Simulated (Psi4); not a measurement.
# HF/aug-cc-pVTZ run of GeS (SMILES [S+]#[Ge-])

What is the vertical electron affinity of GeS at HF/aug-cc-pVTZ? The job is set up through a Python script.

The calculation is run with Psi4 1.11.

### 1 The structure to begin with

The species is GeS (2 atoms), meant as a singlet with charge 0. SMILES: `[S+]#[Ge-]`. The bond length is the measured one.

Bond lengths: S1–Ge2 2.012 Å.

### 2 The energy at HF/aug-cc-pVTZ

job.py

```python
import psi4

psi4.set_memory('1600 MB')
psi4.set_num_threads(1)
psi4.set_output_file('psi4.out', False)

geom = psi4.geometry("""
0 1
S      0.000000     0.000000     0.000000
Ge     0.000000     0.000000     2.012086
symmetry c1
""")

psi4.set_options({
    'basis': 'aug-cc-pVTZ',
    'reference': 'rhf',
    'puream': True,
    'e_convergence': 1e-09,
    'd_convergence': 1e-08,
    'scf_type': 'pk',
})

e_tot, wfn = psi4.energy("scf", return_wfn=True)
psi4.oeprop(wfn, "DIPOLE", "QUADRUPOLE", "WIBERG_LOWDIN_INDICES")
print(f'scf energy: {e_tot:.10f} Eh')
for k, v in sorted(psi4.core.scalar_variables().items()):
    print(f'{k:45s} {v:18.10f}')
```

Command:

```sh
python job.py
```

psi4.out:

```text
[...]
  Running in c1 symmetry.
[...]
  Nuclear repulsion =  134.655641887593276
[...]
  Multiplicity = 1
[...]
  Nalpha       = 24
  Nbeta        = 24
[...]
    Number of basis functions: 109
[...]
   @RHF iter   1: -2471.83242117817053   -3.35273e+00   1.86088e-02 DIIS/ADIIS
[...]
   @RHF iter  12: -2472.98949786457661   -1.18234e-11   2.34170e-09 DIIS
[...]
    Orbital Energies [Eh]
    ---------------------
    Doubly Occupied:
       1A   -405.276586     2A    -91.939485     3A    -52.182414
       4A    -46.269009     5A    -46.269009     6A    -46.266965
       7A     -8.941852     8A     -7.225541     9A     -6.622012
      10A     -6.621186    11A     -6.621186    12A     -5.198892
      13A     -5.198892    14A     -5.192948    15A     -1.675846
      16A     -1.675846    17A     -1.668105    18A     -1.668045
      19A     -1.668045    20A     -0.928262    21A     -0.584095
      22A     -0.382735    23A     -0.377490    24A     -0.377490
[...]
  @RHF Final Energy: -2472.98949786457661
   => Energetics <=
    Nuclear Repulsion Energy =            134.6556418875932764
    One-Electron Energy =               -3713.6264016443847140
    Two-Electron Energy =                1105.9812618922148886
    Total Energy =                      -2472.9894978645761512
[...]
 Multipole Moments:
 ------------------------------------------------------------------------------------
     Multipole            Electronic (a.u.)      Nuclear  (a.u.)        Total (a.u.)
 ------------------------------------------------------------------------------------
 L = 1.  Multiply by 2.5417464519 to convert [e a0] to [Debye]
 Dipole X            :          0.0000000            0.0000000            0.0000000
 Dipole Y            :         -0.0000000            0.0000000           -0.0000000
 Dipole Z            :          6.8284233           -5.7319003            1.0965230
 Magnitude           :                                                    1.0965230
 L = 2.  Multiply by 1.3450342976 to convert [e a0^2] to [Debye ang]
 Quadrupole XX       :        -22.1946616            0.0000000          -22.1946616
 Quadrupole XY       :         -0.0000000            0.0000000           -0.0000000
[...]
```

The script printed:

```text
scf energy: -2472.9894978646 Eh
CURRENT ENERGY                                  -2472.9894978646
CURRENT REFERENCE ENERGY                        -2472.9894978646
DD SOLVATION ENERGY                                 0.0000000000
HF KINETIC ENERGY                                2472.9642765651
HF POTENTIAL ENERGY                             -4945.9537744297
HF TOTAL ENERGY                                 -2472.9894978646
HF VIRIAL RATIO                                     2.0000101988
NUCLEAR REPULSION ENERGY                          134.6556418876
ONE-ELECTRON ENERGY                             -3713.6264016444
PCM POLARIZATION ENERGY                             0.0000000000
PE ENERGY                                           0.0000000000
SCF ITERATION ENERGY                            -2472.9894978646
SCF ITERATIONS                                     12.0000000000
SCF TOTAL ENERGY                                -2472.9894978646
TWO-ELECTRON ENERGY                              1105.9812618922
```

It took 19 s on 1 thread of Intel Xeon 6975P-C (Granite Rapids), shared host; peak memory 1.3 GiB.

### 3 The doublet anion: energy and gradient at UHF/aug-cc-pVTZ

job.py

```python
import psi4

psi4.set_memory(1600000000)
psi4.set_num_threads(1)
psi4.core.set_output_file('output.dat', False)

m = psi4.geometry("""
-1 2
S      0.00000000     0.00000000     0.00000000
Ge     0.00000000     0.00000000     3.80229148
units bohr
symmetry c1
no_reorient
no_com
""")

psi4.set_options({
    'basis': 'aug-cc-pVTZ',
    'reference': 'uhf',
    'puream': True,
    'e_convergence': 1e-09,
    'd_convergence': 1e-08,
    'scf_type': 'pk',
    'maxiter': 200,
})

result, w = psi4.gradient('hf', return_wfn=True)
psi4.oeprop(w, 'DIPOLE', 'QUADRUPOLE', 'WIBERG_LOWDIN_INDICES')
print('gradient / Eh bohr^-1')
print(result.np.round(6))
print(f'energy = {w.energy():.10f} Eh')
for k, v in sorted(psi4.core.scalar_variables().items()):
    print(f'{k:45s} {v:18.10f}')
```

Command:

```sh
python job.py
```

output.dat:

```text
[...]
  Running in c1 symmetry.
[...]
  Nuclear repulsion =  134.655641918330787
[...]
  Multiplicity = 2
[...]
  Nalpha       = 25
  Nbeta        = 24
[...]
    Number of basis functions: 109
[...]
   @UHF iter   1: -2471.69420947085882   -3.21452e+00   1.90963e-02 DIIS/ADIIS
[...]
   @UHF iter  18: -2472.99768425752563   -3.31966e-11   8.54132e-09 DIIS
[...]
   @S^2 Observed:                7.689921696E-01
[...]
    Orbital Energies [Eh]
    ---------------------
    Alpha Occupied:
       1A   -405.031588     2A    -91.714445     3A    -51.937675
       4A    -46.025256     5A    -46.024796     6A    -46.022773
       7A     -8.718929     8A     -6.981825     9A     -6.400904
      10A     -6.399343    11A     -6.398112    12A     -4.956481
      13A     -4.956381    14A     -4.950842    15A     -1.431757
      16A     -1.430405    17A     -1.427826    18A     -1.425642
      19A     -1.423466    20A     -0.718324    21A     -0.386962
      22A     -0.201331    23A     -0.173946    24A     -0.169027
      25A     -0.029471
    Alpha Virtual:
[...]
  @UHF Final Energy: -2472.99768425752563
   => Energetics <=
    Nuclear Repulsion Energy =            134.6556419183307867
    One-Electron Energy =               -3724.8048858652114177
    Two-Electron Energy =                1117.1515596893550537
    Total Energy =                      -2472.9976842575256342
  UHF NO Occupations:
  HONO-2 :   23  A 1.9976792
  HONO-1 :   24  A 1.9937902
[...]
  -Total Gradient:
     Atom            X                  Y                   Z
    ------   -----------------  -----------------  -----------------
       1       -0.000000000000    -0.000000000000     0.049508633770
       2        0.000000000000     0.000000000000    -0.049508633789
[...]
 Multipole Moments:
 ------------------------------------------------------------------------------------
     Multipole            Electronic (a.u.)      Nuclear  (a.u.)        Total (a.u.)
 ------------------------------------------------------------------------------------
 L = 1.  Multiply by 2.5417464519 to convert [e a0] to [Debye]
 Dipole X            :         -0.0000000            0.0000000           -0.0000000
 Dipole Y            :         -0.0000000            0.0000000           -0.0000000
 Dipole Z            :       -123.6701030          121.6733274           -1.9967756
 Magnitude           :                                                    1.9967756
 L = 2.  Multiply by 1.3450342976 to convert [e a0^2] to [Debye ang]
 Quadrupole XX       :        -26.7109579            0.0000000          -26.7109579
 Quadrupole XY       :          0.6654827            0.0000000            0.6654827
[...]
```

Standard output:

```text
gradient / Eh bohr^-1
[[-0.       -0.        0.049509]
 [ 0.        0.       -0.049509]]
energy = -2472.9976842575 Eh
CURRENT ENERGY                                  -2472.9976842575
CURRENT REFERENCE ENERGY                        -2472.9976842575
DD SOLVATION ENERGY                                 0.0000000000
HF KINETIC ENERGY                                2473.2056233902
HF POTENTIAL ENERGY                             -4946.2033076477
HF TOTAL ENERGY                                 -2472.9976842575
HF VIRIAL RATIO                                     1.9999159232
NUCLEAR REPULSION ENERGY                          134.6556419183
ONE-ELECTRON ENERGY                             -3724.8048858652
PCM POLARIZATION ENERGY                             0.0000000000
PE ENERGY                                           0.0000000000
SCF ITERATION ENERGY                            -2472.9976842575
SCF ITERATIONS                                     18.0000000000
SCF TOTAL ENERGY                                -2472.9976842575
TWO-ELECTRON ENERGY                              1117.1515596894
```

Run time: 93 s. Hardware: 1 thread of Intel Xeon 6975P-C (Granite Rapids), shared host; peak memory 1.3 GiB.

### 4 Summary of results

At HF/aug-cc-pVTZ:

```
                                         quantity           value
                        singlet GeS: total energy  -2472.98950 Eh
                       singlet GeS: dipole moment          2.79 D
                         singlet GeS: HOMO energy       -10.27 eV
                         singlet GeS: LUMO energy         0.25 eV
                       singlet GeS: HOMO–LUMO gap        10.52 eV
                      doublet anion: total energy  -2472.99768 Eh
doublet anion: HOMO energy (highest over α and β)        -0.80 eV
 doublet anion: LUMO energy (lowest over α and β)         4.21 eV
                              doublet anion: ⟨S²⟩           0.769
          doublet anion: largest force on an atom      2.546 eV/Å
vertical electron affinity (to the doublet anion)        0.223 eV
```

What this shows: At fixed nuclei the extra electron is bound by 0.22 eV (21.5 kJ/mol).
